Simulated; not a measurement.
# LaP: band gap under strain, part 2 of 2

Plane waves, PAW.

## (7) +4.5 % strain along [111] alone: HSE06

The input, input.yaml:

```yaml
crystal:
  lattice:
    - [0.0913258197, 3.128769933, 3.128769933]
    - [3.128769933, 0.0913258197, 3.128769933]
    - [3.128769933, 3.128769933, 0.0913258197]
  atoms:
    - { symbol: La, position: [0.0, 0.0, 0.0] }
    - { symbol: P, position: [0.5, 0.5, 0.5] }
kpoints:
  mp_grid: { grid: [6, 6, 6] }
  band_path:
    path:
      - [0.0, 0.0, 0.0]
      - [0.5, 0.0, 0.5]
      - [0.625, 0.25, 0.625]
      - [0.375, 0.375, 0.75]
      - [0.5, 0.5, 0.5]
      - [0.5, 0.25, 0.75]
    npoints: 1
hamiltonian:
  xc: hse06
scf:
  occupations: { method: fermi_dirac, width: 0.02 }
  n_extra_bands: 4
output:
  forces: true
  stress: true
  eigenvalues: true
  write_density: true
  write_potential: true
  elf: true
  volumetric_format: npy
```

The run is started by

```bash
dft run input.yaml --threads 4 --pin off --max-ram 3686MiB --backend cpu --events-out ev --progress --plain --runs-dir out
```

The program printed, cut to the lines that bear on the results:

```text
Warning: output.stress: scf.convergence.dr2_threshold = 1e-7 eV (the SCF's general default) is looser than the 2e-10 eV advised for a printed stress (1e-10 eV for each atom of the cell: 2). What an SCF threshold leaves in a stress goes as its square root, and in the free energy as the [...]
Warning: output.stress: scf.exx.energy_threshold = 1e-6 eV is looser than the 2e-8 eV advised for a stress under a hybrid functional (1e-8 eV for each atom of the cell: 2). Every SCF of the exchange loop can meet its threshold on dr2 while the loop round them stops early: no threshold on [...]
Warning: RAYON_NUM_THREADS=4 ignored (pool sized by the plan → 4); use --threads N
scf.n_extra_bands = 4 over 8 filled bands (N_el = 16.0): the run solves 12 bands
[...]
Pseudopotentials: kind: paw
Pseudopotential: La, paw, valence charge 11, recommended cutoff 420 eV (normal), La.paw
Pseudopotential: P, paw, valence charge 5, recommended cutoff 420 eV (normal), P.paw
Functional definition: HSE06
[...]
Crystal: 2 atoms, lattice volume = 58.575 Å³
Basis set: ecut = 420 eV, 1153 PW (Γ), exchange–correlation on 60×60×60 points (8 copies of the dense FFT grid, shifted against one another)
[...]
hybrid outer 2: dexx = +7.640e-7 eV, tail = 2.22e-8 eV, Δε = 3.60e-3 eV (about 1.25e-4 eV left of the loop's levels)
NSCF: frozen V_eff on 6 k-points
hybrid SCF converged: 2 outer / 11 inner (+9 warm-up), last move |dexx| = 7.64e-7 eV, tail = 2.22e-8 eV
Stability not checked: this state was not tested for a lower state beside it, because the functional holds exact exchange (a hybrid, or Hartree-Fock), whose exchange loop this test does not read (fock_operator; see scf.lower_state_search)
Free energy (F): -7014.144310 eV
Frozen-core exchange: fock
[...]
E sigma→0 (E₀):  -7014.144286 eV
Entropy (-TS):   -0.000047 eV (-0.024 meV/atom)
Fermi energy:    8.294148 eV
[...]
--- Forces (eV/Å), atoms counted from 1 ---
  atom   1  La     0.00000000    -0.00000000     0.00000000
  atom   2  P     -0.00000000     0.00000000     0.00000000
[...]
--- Stress (GPa, compression-positive) ---
       -3.968136      -1.246157      -1.246157
       -1.246157      -3.968136      -1.246157
       -1.246157      -1.246157      -3.968136
  P = ⅓ Tr σ = -3.9681 GPa (-39.681 kbar)
--- Band table (eV; the first three rows and the last of 32) ---
  k-point 0: bands = ["-26.6646", "-9.0454", "-9.0286", "-9.0286", "-2.2214", "8.0013", "8.2045", "8.2045", "10.0407", "10.4250", "10.4250", "11.0641"]
[...]
```

It took 64 s on 4 threads of an x86-64 CPU, shared host; peak memory 1.9 GiB.

HSE06 gives an indirect gap of 0.19 eV, from Γ to X; the least direct gap is 0.59 eV.

## (8) -5.2 % biaxial strain in the (111) plane, free along [111]: PBE

Space group R-3m (No. 166), trigonal; a = 4.074 Å, c = 10.956 Å in the conventional setting, 26.25 Å³ an atom. Around La lie 6 P at 2.98 Å; around P lie 6 La at 2.98 Å. The free direction took +4.12 %.

Changes to input.yaml since step 7:

```diff
@@ -2,5 +2,5 @@
   lattice:
-    - [0.0913258197, 3.128769933, 3.128769933]
-    - [3.128769933, 0.0913258197, 3.128769933]
-    - [3.128769933, 3.128769933, 0.0913258197]
+    - [0.1877140462, 3.0687297877, 3.0687297877]
+    - [3.0687297877, 0.1877140462, 3.0687297877]
+    - [3.0687297877, 3.0687297877, 0.1877140462]
   atoms:
@@ -9,3 +9,3 @@
 kpoints:
-  mp_grid: { grid: [6, 6, 6] }
+  mp_grid: { grid: [8, 8, 8] }
   band_path:
@@ -20,3 +20,3 @@
 hamiltonian:
-  xc: hse06
+  xc: pbe
 scf:
```

The run is started by

```bash
dft run input.yaml --threads 4 --pin off --max-ram 3686MiB --backend cpu --events-out ev --progress --plain --runs-dir out
```

The program printed:

```text
Warning: RAYON_NUM_THREADS=4 ignored (pool sized by the plan → 4); use --threads N
scf.n_extra_bands = 4 over 8 filled bands (N_el = 16.0): the run solves 12 bands
[... 9 set-up lines as earlier in the session ...]
Crystal: 2 atoms, lattice volume = 52.501 Å³
Basis set: ecut = 420 eV, 1015 PW (Γ), exchange–correlation on 60×60×60 points (8 copies of the dense FFT grid, shifted against one another)
Bands: 12, of which v1, the nominal top of the filled ones, is band 8 counted from 1 (7 counted from 0)
[... 1 set-up line as earlier in the session ...]
Space group: R-3m (ITA 166), of the structure as read, at distance tolerance 3.7e-5 Å
k-points: 65 of 512
[... 8 set-up lines as earlier in the session ...]
SCF iter   1: F=—  HF=-7008.852741 eV  |F-HF|=—  |Δ(HF+E_count)|=         —  Δρ=1.13e-3  dr2=9.78e-4  ethr=1.77e-3  ⟨swp⟩=5.4  Hψ=4314  notcnv=0
preconditioner: auto → none  [insulator: Δε(μ)=0.049 eV  Ē_g=11.000 eV  σ=0.020 eV  W_gap=0.50  n_scr=14 (ndim 8)  ℏωp=19.2 eV  f_vac=0.000  D(μ)=0.59/eV (n_scr^D=0)  ε∞_Penn≈4.0]
SCF iter   2: F=—  HF=-7008.851784 eV  |F-HF|=—  |Δ(HF+E_count)|=   9.57e-4  Δρ=5.18e-4  dr2=1.96e-4  ethr=6.11e-6  ⟨swp⟩=3.1  Hψ=2286  notcnv=0
SCF iter   3: F=—  HF=-7008.851766 eV  |F-HF|=—  |Δ(HF+E_count)|=   1.82e-5  Δρ=2.53e-4  dr2=1.98e-5  ethr=1.23e-6  ⟨swp⟩=2.0  Hψ=1305  notcnv=0
SCF iter   4: F=—  HF=-7008.851781 eV  |F-HF|=—  |Δ(HF+E_count)|=   1.49e-5  Δρ=1.00e-4  dr2=1.59e-6  ethr=1.24e-7  ⟨swp⟩=2.1  Hψ=1044  notcnv=0
iter 5 did not close the SCF: its close was put off for the readings that it lacked (scf_convergence_deferred on its scf_iter line)
SCF iter   5: F=-7008.851786 eV  HF=-7008.851785 eV  |F-HF|=3.26e-7  |Δ(HF+E_count)|=   4.28e-6  Δρ=2.47e-5  dr2=8.99e-8  ethr=9.91e-9  ⟨swp⟩=2.1  Hψ=1282  notcnv=0
SCF iter   6: F=-7008.851786 eV  HF=-7008.851786 eV  |F-HF|=4.86e-9  |Δ(HF+E_count)|=   3.41e-7  Δρ=2.82e-6  dr2=1.51e-9  ethr=5.62e-10  ⟨swp⟩=9.2  Hψ=6537  notcnv=0
SCF 1 converged in 6 iterations: F = -7008.851786 eV  dr2 = 1.51e-9
  Residual-converged pass: ⟨swp⟩=1.2  Hψ=1051  notcnv=0  max |occ|·‖R‖ = 6.6e-9 eV (tolerance 1.0e-8 eV)  dr2=1.51e-9  dr2_onsite=1.74e-10  max |Δocc| = 1.0e-12
NSCF: frozen V_eff on 6 k-points
SCF converged after 6 iterations
Free energy (F): -7008.851786 eV
Harris-Foulkes:  -7008.851786 eV  (|F-HF|=4.86e-9)
Internal energy: -7008.851045 eV  (E = F + TS)
E sigma→0 (E₀):  -7008.851415 eV
Entropy (-TS):   -0.000741 eV (-0.370 meV/atom)
Fermi energy:    9.513253 eV
--- Per-component energies (eV) ---
  E_band       = -29.006962
  E_kinetic    = 263.214521
  E_local      = -374.621612  (includes V_loc(G=0)·N_el)
  E_nonlocal   = 129.923038
  E_hartree    = 116.756630
  E_xc         = -201.788585
  E_vxc        = -209.530908  (∫ρ·V_xc dr)
  E_paw        = -5986.078367  (= ΣΔE_a)
  E_vpaw       = -71.505163  (= ΣTr[D̂ρ^β])
  E_aug_tail   = 0.000003  (compensation charges beyond the density's cutoff)
  E_ewald      = -956.256674
  E_smearing   = -0.000741  (= −TS)
  E_closure    = 0.000000  (closes the sum)
  Σ components = -7008.851786   (vs F -7008.851786, Δ=0.00e0)
--- Forces (eV/Å), atoms counted from 1 ---
  atom   1  La     0.00000000     0.00000000     0.00000000
  atom   2  P      0.00000000     0.00000000    -0.00000000
  max |Σ_I F_I| component: 2.10e-30 eV/Å
--- Stress (GPa, compression-positive) ---
        3.927744      -2.269433      -2.269433
       -2.269433       3.927744      -2.269433
       -2.269433      -2.269433       3.927744
  P = ⅓ Tr σ = 3.9277 GPa (39.277 kbar)
--- Band table (eV; the first three rows and the last of 65) ---
  k-point 0: bands = ["-22.1582", "-5.7291", "-5.6355", "-5.6355", "0.2052", "9.3471", "9.7118", "9.7118", "10.6642", "11.4788", "11.4788", "12.1831"]
  k-point 1: bands = ["-22.1481", "-5.7927", "-5.7197", "-5.6508", "0.4402", "8.8479", "9.0057", "9.2839", "10.9443", "11.3772", "11.6801", "12.3858"]
  k-point 2: bands = ["-22.1236", "-6.1035", "-5.7344", "-5.6872", "1.0039", "7.7447", "8.0809", "8.5901", "11.4109", "11.5942", "12.0904", "12.5999"]
  k-point 64: bands = ["-22.1173", "-6.4431", "-5.6682", "-5.6682", "1.8109", "6.3256", "8.1179", "8.1179", "11.9401", "12.3779", "12.3779", "12.6024"]
```

It took 1.4 s on 4 threads of an x86-64 CPU, shared host; peak memory 0.52 GiB.

With PBE the last filled band overlaps the next by 0.24 eV, so there is no gap.

Near the gap, in eV above the top of the last filled band v; c is the band after it:

| point | v−1 | v | c | c+1 |
| --- | --- | --- | --- | --- |
| Γ | 0.00 | 0.00 | 0.95 | 1.77 |
| X | -0.43 | -0.42 | -0.18 | 2.77 |
| U | -1.19 | -0.95 | 0.99 | 2.66 |
| K | -1.19 | -0.95 | 0.99 | 2.66 |
| L | -1.59 | -1.59 | 2.23 | 2.67 |
| W | -1.32 | -1.08 | 1.99 | 2.02 |

## (9) -5.2 % biaxial strain in the (111) plane, free along [111]: r2SCAN

Changes to input.yaml since step 8:

```diff
@@ -20,3 +20,3 @@
 hamiltonian:
-  xc: pbe
+  xc: r2scan
 scf:
@@ -28,5 +28 @@
   eigenvalues: true
-  write_density: true
-  write_potential: true
-  elf: true
-  volumetric_format: npy
```

The run is started by

```bash
dft run input.yaml --threads 4 --pin off --max-ram 3686MiB --backend cpu --events-out ev --progress --plain --runs-dir out
```

The program printed, cut to the lines that bear on the results:

```text
Warning: RAYON_NUM_THREADS=4 ignored (pool sized by the plan → 4); use --threads N
scf.n_extra_bands = 4 over 8 filled bands (N_el = 16.0): the run solves 12 bands
[...]
[... 4 set-up lines as earlier in the session ...]
[...]
Crystal: 2 atoms, lattice volume = 52.501 Å³
Basis set: ecut = 500 eV, 1321 PW (Γ), exchange–correlation on 128×128×128 points (64 copies of the dense FFT grid, shifted against one another)
Bands: 12, of which v1, the nominal top of the filled ones, is band 8 counted from 1 (7 counted from 0)
[... 2 set-up lines as earlier in the session ...]
k-points: 65 of 512
[...]
SCF iter   1: F=—  HF=-7027.314886 eV  |F-HF|=—  |Δ(HF+E_count)|=         —  Δρ=8.03e-3  dr2=6.06e-2  dr2_τ=9.18e-3  ethr=1.77e-3  ⟨swp⟩=5.7  Hψ=4523  notcnv=0
[...]
SCF iter   6: F=-7027.356113 eV  HF=-7027.356113 eV  |F-HF|=5.74e-9  |Δ(HF+E_count)|=   8.07e-7  Δρ=8.16e-6  dr2=3.69e-8  dr2_τ=1.85e-9  ethr=6.25e-10  ⟨swp⟩=6.1  Hψ=5049  notcnv=0
[...]
NSCF: frozen V_eff on 6 k-points
SCF converged after 6 iterations
Free energy (F): -7027.356113 eV
[...]
E sigma→0 (E₀):  -7027.355976 eV
Entropy (-TS):   -0.000274 eV (-0.137 meV/atom)
Fermi energy:    9.538204 eV
[...]
--- Forces (eV/Å), atoms counted from 1 ---
  atom   1  La     0.00000000     0.00000000     0.00000000
  atom   2  P     -0.00000000    -0.00000000     0.00000000
[...]
--- Stress (GPa, compression-positive) ---
        5.061348      -2.527911      -2.527911
       -2.527911       5.061348      -2.527911
       -2.527911      -2.527911       5.061348
  P = ⅓ Tr σ = 5.0613 GPa (50.613 kbar)
--- Band table (eV; the first three rows and the last of 65) ---
  k-point 0: bands = ["-23.2528", "-6.3884", "-6.3078", "-6.3078", "-0.2307", "9.2861", "9.6921", "9.6921", "10.8779", "11.6857", "11.6857", "12.4474"]
[...]
```

Wall time 3.1 s (4 threads of an x86-64 CPU, shared host); peak memory 0.64 GiB.

With r2SCAN the last filled band overlaps the next by 0.20 eV, so there is no gap.

Stress along x, y, z: 5.06, 5.06, 5.06 GPa (compression positive); off the diagonal xy, xz, yz: -2.53, -2.53, -2.53 GPa.

## (10) -5.2 % biaxial strain in the (111) plane, free along [111]: HSE06

Changes to input.yaml since step 9:

```diff
@@ -9,3 +9,3 @@
 kpoints:
-  mp_grid: { grid: [8, 8, 8] }
+  mp_grid: { grid: [6, 6, 6] }
   band_path:
@@ -20,3 +20,3 @@
 hamiltonian:
-  xc: r2scan
+  xc: hse06
 scf:
```

The run is started by

```bash
dft run input.yaml --threads 4 --pin off --max-ram 3686MiB --backend cpu --events-out ev --progress --plain --runs-dir out
```

The program printed, cut to the lines that bear on the results:

```text
Warning: output.stress: scf.convergence.dr2_threshold = 1e-7 eV (the SCF's general default) is looser than the 2e-10 eV advised for a printed stress (1e-10 eV for each atom of the cell: 2). What an SCF threshold leaves in a stress goes as its square root, and in the free energy as the [...]
Warning: output.stress: scf.exx.energy_threshold = 1e-6 eV is looser than the 2e-8 eV advised for a stress under a hybrid functional (1e-8 eV for each atom of the cell: 2). Every SCF of the exchange loop can meet its threshold on dr2 while the loop round them stops early: no threshold on [...]
Warning: RAYON_NUM_THREADS=4 ignored (pool sized by the plan → 4); use --threads N
scf.n_extra_bands = 4 over 8 filled bands (N_el = 16.0): the run solves 12 bands
[...]
[... 4 set-up lines as earlier in the session ...]
[...]
Crystal: 2 atoms, lattice volume = 52.501 Å³
Basis set: ecut = 420 eV, 1015 PW (Γ), exchange–correlation on 60×60×60 points (8 copies of the dense FFT grid, shifted against one another)
[...]
hybrid outer 2: dexx = +6.747e-7 eV, tail = 1.89e-8 eV, Δε = 3.50e-3 eV (about 1.16e-4 eV left of the loop's levels)
NSCF: frozen V_eff on 6 k-points
hybrid SCF converged: 2 outer / 11 inner (+8 warm-up), last move |dexx| = 6.75e-7 eV, tail = 1.89e-8 eV
Stability not checked: this state was not tested for a lower state beside it, because the functional holds exact exchange (a hybrid, or Hartree-Fock), whose exchange loop this test does not read (fock_operator; see scf.lower_state_search)
Free energy (F): -7014.089420 eV
Frozen-core exchange: fock
[...]
E sigma→0 (E₀):  -7014.089225 eV
Entropy (-TS):   -0.000390 eV (-0.195 meV/atom)
Fermi energy:    9.377173 eV
[...]
--- Forces (eV/Å), atoms counted from 1 ---
  atom   1  La     0.00000000     0.00000000     0.00000000
  atom   2  P     -0.00000000     0.00000000     0.00000000
[...]
--- Stress (GPa, compression-positive) ---
        4.078157      -2.688711      -2.688711
       -2.688711       4.078157      -2.688711
       -2.688711      -2.688711       4.078157
  P = ⅓ Tr σ = 4.0782 GPa (40.782 kbar)
--- Band table (eV; the first three rows and the last of 32) ---
  k-point 0: bands = ["-24.9688", "-7.3939", "-7.3024", "-7.3024", "-1.2253", "9.1544", "9.6233", "9.6233", "10.9286", "11.7948", "11.7948", "12.5562"]
[...]
```

Wall time 60 s (4 threads of an x86-64 CPU, shared host); peak memory 1.8 GiB.

HSE06: no gap; the band counted as the lowest empty one dips 0.26 eV below the top of the last filled one.

## (11) What strain did

What follows sums up all 2 parts.

Least gap in eV (negative: overlap):

| state | PBE | r2SCAN | HSE06 |
| --- | --- | --- | --- |
| +2.2 % biaxial strain in x and y, z held | -0.05 | 0.16 | 0.22 |
| +4.5 % strain along [111] alone | -0.07 | 0.14 | 0.19 |
| -5.2 % biaxial strain in the (111) plane, free along [111] | -0.24 | -0.20 | -0.26 |

In words: Under +2.2 % biaxial strain in x and y, z held and under +4.5 % strain along [111] alone PBE gives no gap, or under 0.02 eV, while HSE06 has one. Spin-orbit coupling is left out of the table, though the cell holds La (Z = 57); in an element this heavy it can shift bands and gaps by tenths of an eV.
